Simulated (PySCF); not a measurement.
# C3H7Br: NMR shieldings, spin-spin couplings, relativistic core levels, part 2 of 2

PySCF 2.14.0. Atoms count from 0. The steps go on from the part before.

## 7. Spin-spin couplings: PBE0/pcJ-1 Br:dyall-v2z, non-relativistic

What the job is given:

```
{"job": {"kind": "hj", "xc": "PBE0", "basis": {"default": "pcJ-1", "Br": "dyall-v2z"}, "rel": "nr", "atoms": [3]}, "charge": 0, "multiplicity": 1}
C     -1.679879     0.492138    -0.056014
C     -0.955525    -0.679909    -0.694792
C      0.325748    -0.317903    -1.414459
Br     1.688085     0.402820    -0.218245
H     -1.058625     0.964640     0.719064
H     -1.927952     1.264010    -0.802204
H     -2.619440     0.165445     0.413581
H     -0.738377    -1.454111     0.059452
H     -1.608410    -1.159613    -1.446132
H      0.790584    -1.193637    -1.884636
H      0.165218     0.453340    -2.180260
```

With the program's defaults for keys left out, this is: PBE0/pcJ-1 Br:dyall-v2z indirect spin-spin coupling, non-relativistic, Gaussian nuclei, gas phase.

Log:

```text
non-relativistic SCF
coarse grid: 40176 points
cycle   1  E = -2692.2194321749  dE = -2.128e+01  |g| = 2.216e+00  |ddm| = 2.490e+00
cycle   2  E = -2692.2270041725  dE = -7.572e-03  |g| = 8.775e-01  |ddm| = 4.843e-01
cycle   3  E = -2692.2518122966  dE = -2.481e-02  |g| = 4.067e-01  |ddm| = 3.964e-01
cycle   4  E = -2692.2649498434  dE = -1.314e-02  |g| = 4.952e-02  |ddm| = 2.121e-01
cycle   5  E = -2692.2655185884  dE = -5.687e-04  |g| = 1.264e-02  |ddm| = 5.730e-02
cycle   6  E = -2692.2655549605  dE = -3.637e-05  |g| = 3.694e-03  |ddm| = 1.265e-02
cycle   7  E = -2692.2655581742  dE = -3.214e-06  |g| = 6.451e-04  |ddm| = 2.861e-03
final grid: 84304 points
cycle   8  E = -2692.2655397798  dE = -4.597e-09  |g| = 8.433e-04  |ddm| = 1.597e-03
cycle   9  E = -2692.2655397151  dE =  6.467e-08  |g| = 1.080e-03  |ddm| = 1.232e-03
cycle  10  E = -2692.2655398739  dE = -1.588e-07  |g| = 7.262e-05  |ddm| = 6.985e-04
cycle  11  E = -2692.2655398751  dE = -1.209e-09  |g| = 1.025e-05  |ddm| = 6.045e-05
converged SCF energy = -2692.2655398751
two-component SCF
cycle   1  E = -2692.2655398751  dE = -2.692e+03  |FDS-SDF| = 1.025e-05
cycle   2  E = -2692.2655398751  dE = -2.274e-12  |FDS-SDF| = 1.286e-05
converged, E = -2692.2655398751

Indirect spin-spin couplings
  i        j     bonds      J/Hz   K/1e19 T2/J   anisotropy/Hz
  3  79Br   0  13C    3        3.54        4.65         7.8
  3  79Br   1  13C    2        4.85        6.38        25.6
  3  79Br   2  13C    1      -67.00      -88.22        95.7
  3  79Br   4   1H    4       -0.80       -0.26         2.0
  3  79Br   5   1H    4        0.17        0.06         2.4
  3  79Br   6   1H    4        0.90        0.30         1.7
  3  79Br   7   1H    3        6.75        2.24         8.1
  3  79Br   8   1H    3       17.80        5.89        51.9
  3  79Br   9   1H    2       20.83        6.90       -30.7
  3  79Br  10   1H    2       22.02        7.29       -30.8
```

Wall time 44 s (1 thread of Intel Xeon Platinum 8375C at 2.90GHz, shared host); peak memory 0.83 GiB.

## 8. NMR shieldings: PBE0/pcJ-1 Br:dyall-v2z, spin-free

Settings changed since step 7:

```diff
@@ -1,2 +1,2 @@
-{"job": {"kind": "hj", "xc": "PBE0", "basis": {"default": "pcJ-1", "Br": "dyall-v2z"}, "rel": "nr", "atoms": [3]}, "charge": 0, "multiplicity": 1}
+{"job": {"kind": "hnmr", "xc": "PBE0", "basis": {"default": "pcJ-1", "Br": "dyall-v2z"}, "rel": "sf"}, "charge": 0, "multiplicity": 1}
 C     -1.679879     0.492138    -0.056014
```

Method: PBE0/pcJ-1 Br:dyall-v2z GIAO NMR shielding, spin-free X2C, Gaussian nuclei, gas phase.

Log:

```text
spin-free SCF
coarse grid: 40176 points
cycle   1  E = -2724.4336872943  dE =  3.462e-02  |g| = 3.453e-01  |ddm| = 2.418e+00
cycle   2  E = -2724.4335257374  dE =  1.616e-04  |g| = 3.015e-01  |ddm| = 5.376e-01
cycle   3  E = -2724.4557910232  dE = -2.227e-02  |g| = 6.455e-02  |ddm| = 2.761e-01
cycle   4  E = -2724.4565590639  dE = -7.680e-04  |g| = 1.569e-02  |ddm| = 4.733e-02
cycle   5  E = -2724.4565949402  dE = -3.588e-05  |g| = 5.613e-03  |ddm| = 1.342e-02
cycle   6  E = -2724.4566028022  dE = -7.862e-06  |g| = 9.634e-04  |ddm| = 5.801e-03
final grid: 84304 points
cycle   7  E = -2724.4567349978  dE =  1.428e-07  |g| = 1.540e-03  |ddm| = 2.656e-03
cycle   8  E = -2724.4567344243  dE =  5.735e-07  |g| = 2.183e-03  |ddm| = 3.132e-03
cycle   9  E = -2724.4567354625  dE = -1.038e-06  |g| = 9.666e-05  |ddm| = 1.884e-03
cycle  10  E = -2724.4567354636  dE = -1.138e-09  |g| = 6.350e-05  |ddm| = 1.051e-04
converged SCF energy = -2724.4567354636
check of the scalar solution
cycle   1  E = -2724.4567354636  dE = -2.724e+03  |FDS-SDF| = 6.350e-05
cycle   2  E = -2724.4567354635  dE =  4.502e-11  |FDS-SDF| = 6.653e-05
converged, E = -2724.4567354635

Field gradients (au) and densities at the nuclei (bohr^-3)
atom        Vxx        Vyy        Vzz        centre      nuclear mean
  0 C     -0.0160    -0.0466     0.0626        125.711        125.709
  1 C     -0.0133    -0.0599     0.0731        125.713        125.710
  2 C     -0.1986    -0.2349     0.4335        125.823        125.821
  3 Br    -3.8489    -4.0649     7.9138      40813.793      40754.040
  4 H     -0.1363    -0.1448     0.2812          0.472          0.472
  5 H     -0.1357    -0.1469     0.2826          0.474          0.474
  6 H     -0.1384    -0.1477     0.2861          0.474          0.474
  7 H     -0.1326    -0.1431     0.2756          0.476          0.476
  8 H     -0.1318    -0.1428     0.2745          0.474          0.474
  9 H     -0.1341    -0.1475     0.2816          0.477          0.477
 10 H     -0.1334    -0.1457     0.2791          0.475          0.475
without picture change
  3 Br                           8.1841                     66241.133

Core orbital energies (eV)
atom   shell        mean    spread
  3 Br 1s       -13364.369   0.000
  3 Br 2s        -1753.555   0.000
  3 Br 3s         -246.539   0.000
  3 Br 4s          -21.899   0.000
  3 Br 2p        -1545.312   0.103
  3 Br 3p         -180.159   0.351
  3 Br 3d          -70.248   0.384

Shielding tensors (ppm)
atom      isotropic    diamagn.    paramagn.     s11        s22        s33       span
  0 C       171.47      246.64      -75.17     157.79     170.82     185.80      28.01
  1 C       155.35      243.99      -88.64     146.61     149.12     170.32      23.72
  2 C       136.26      245.74     -109.48     101.41     144.98     162.40      60.99
  3 Br     2395.13     3137.39     -742.26    1881.32    2238.14    3065.95    1184.63
  4 H        29.70       28.54        1.16      24.07      31.25      33.79       9.72
  5 H        30.77       28.95        1.82      26.75      28.23      37.33      10.58
  6 H        30.33       28.51        1.82      25.70      27.45      37.85      12.15
  7 H        29.84       28.99        0.84      25.23      28.79      35.50      10.27
  8 H        29.69       29.07        0.62      24.19      28.06      36.83      12.64
  9 H        27.80       29.07       -1.28      20.45      27.47      35.46      15.01
 10 H        28.25       29.16       -0.91      21.71      27.37      35.67      13.96
```

It took 34 s on 1 thread of Intel Xeon Platinum 8375C at 2.90GHz, shared host; peak memory 1 GiB.

## 9. Spin-spin couplings: PBE0/pcJ-1 Br:dyall-v2z, spin-free

Settings changed since step 8:

```diff
@@ -1,2 +1,2 @@
-{"job": {"kind": "hnmr", "xc": "PBE0", "basis": {"default": "pcJ-1", "Br": "dyall-v2z"}, "rel": "sf"}, "charge": 0, "multiplicity": 1}
+{"job": {"kind": "hj", "xc": "PBE0", "basis": {"default": "pcJ-1", "Br": "dyall-v2z"}, "rel": "sf", "atoms": [3]}, "charge": 0, "multiplicity": 1}
 C     -1.679879     0.492138    -0.056014
```

Level: PBE0/pcJ-1 Br:dyall-v2z indirect spin-spin coupling, X2C without spin-orbit coupling, Gaussian nuclei, gas phase.

Log:

```text
spin-free SCF
coarse grid: 40176 points
cycle   1  E = -2724.4336872943  dE =  3.462e-02  |g| = 3.453e-01  |ddm| = 2.418e+00
cycle   2  E = -2724.4335257374  dE =  1.616e-04  |g| = 3.015e-01  |ddm| = 5.376e-01
cycle   3  E = -2724.4557910232  dE = -2.227e-02  |g| = 6.455e-02  |ddm| = 2.761e-01
cycle   4  E = -2724.4565590639  dE = -7.680e-04  |g| = 1.569e-02  |ddm| = 4.733e-02
cycle   5  E = -2724.4565949402  dE = -3.588e-05  |g| = 5.613e-03  |ddm| = 1.342e-02
cycle   6  E = -2724.4566028022  dE = -7.862e-06  |g| = 9.634e-04  |ddm| = 5.801e-03
final grid: 84304 points
cycle   7  E = -2724.4567349978  dE =  1.428e-07  |g| = 1.540e-03  |ddm| = 2.656e-03
cycle   8  E = -2724.4567344243  dE =  5.735e-07  |g| = 2.183e-03  |ddm| = 3.132e-03
cycle   9  E = -2724.4567354625  dE = -1.038e-06  |g| = 9.666e-05  |ddm| = 1.884e-03
cycle  10  E = -2724.4567354636  dE = -1.138e-09  |g| = 6.350e-05  |ddm| = 1.051e-04
converged SCF energy = -2724.4567354636
two-component SCF
cycle   1  E = -2724.4567354632  dE = -2.724e+03  |FDS-SDF| = 6.350e-05
cycle   2  E = -2724.4567354632  dE =  5.593e-11  |FDS-SDF| = 6.653e-05
converged, E = -2724.4567354632

Indirect spin-spin couplings
  i        j     bonds      J/Hz   K/1e19 T2/J   anisotropy/Hz
  3  79Br   0  13C    3        3.29        4.33         8.4
  3  79Br   1  13C    2        4.94        6.50        27.1
  3  79Br   2  13C    1      -81.39     -107.17        95.9
  3  79Br   4   1H    4       -0.74       -0.24         2.7
  3  79Br   5   1H    4        0.20        0.07         2.8
  3  79Br   6   1H    4        1.07        0.35         1.9
  3  79Br   7   1H    3        6.67        2.21         9.3
  3  79Br   8   1H    3       16.37        5.42        56.0
  3  79Br   9   1H    2       24.00        7.95       -32.0
  3  79Br  10   1H    2       25.16        8.33       -32.2
```

It took 56 s on 1 thread of Intel Xeon Platinum 8375C at 2.90GHz, shared host; peak memory 0.88 GiB.

## 10. Shieldings side by side

| run | Br3 | C2 | C1 | C0 | H9 | H8 | H7 | time |
| --- | --- | --- | --- | --- | --- | --- | --- | --- |
| step 3, PBE0/pcJ-1 Br:dyall-v2z, spin–orbit | 2707.7 | 148.3 | 157.4 | 171.9 | 27.9 | 29.8 | 29.8 | 83 s |
| step 6, PBE0/pcJ-1 Br:dyall-v2z, non-relativistic | 2392.4 | 137.8 | 155.6 | 171.5 | 27.8 | 29.7 | 29.9 | 30 s |
| step 8, PBE0/pcJ-1 Br:dyall-v2z, spin-free | 2395.1 | 136.3 | 155.3 | 171.5 | 27.8 | 29.7 | 29.8 | 34 s |

## 11. Results

What follows sums up all 2 parts.

| quantity | value |
| --- | --- |
| point group | C1 |
| rotational constants (main isotopes) | 11.07, 2.28, 2.02 GHz |
| energy from spin-orbit coupling (step 3, PBE0/pcJ-1 Br:dyall-v2z, spin–orbit) | -0.0780 Eh |
| shieldings (step 3, PBE0/pcJ-1 Br:dyall-v2z, spin–orbit) | C0 171.9, C1 157.4, C2 148.3, Br3 2707.7 ppm |
| surface potential, least and greatest | -0.70 V and 0.96 V |
| energy from spin-orbit coupling (step 4, PBE0/pcJ-1 Br:dyall-v2z, spin–orbit) | -0.0780 Eh |
| largest reduced coupling (step 4, PBE0/pcJ-1 Br:dyall-v2z, spin–orbit) | Br3–C2: J = -70.4 Hz, K = -93·10¹⁹ T²/J |
| Br3 3d5/2 binding energy (step 5, PBE0/pcJ-1 Br:dyall-v2z, spin–orbit) | 75.5 eV, 3d3/2 76.6 eV |
| energy from spin-orbit coupling (step 5, PBE0/pcJ-1 Br:dyall-v2z, spin–orbit) | -0.0780 Eh |
| shieldings (step 6, PBE0/pcJ-1 Br:dyall-v2z, non-relativistic) | C0 171.5, C1 155.6, C2 137.8, Br3 2392.4 ppm |
| largest reduced coupling (step 7, PBE0/pcJ-1 Br:dyall-v2z, non-relativistic) | Br3–C2: J = -67.0 Hz, K = -88·10¹⁹ T²/J |
| shieldings (step 8, PBE0/pcJ-1 Br:dyall-v2z, spin-free) | C0 171.5, C1 155.3, C2 136.3, Br3 2395.1 ppm |
| largest reduced coupling (step 9, PBE0/pcJ-1 Br:dyall-v2z, spin-free) | Br3–C2: J = -81.4 Hz, K = -107·10¹⁹ T²/J |

**Reading.** Relaxing lowered the energy by 0.092 eV in 4 steps; the close pair that moved most is C2–Br3, from 1.999 to 1.951 Å. No frequency check was run at this level, so the end point may be a saddle. In step 3, Br3 has the widest tensor, 1025 ppm. Br3 moves most between the runs, by 315 ppm; the labels say what changes from run to run.
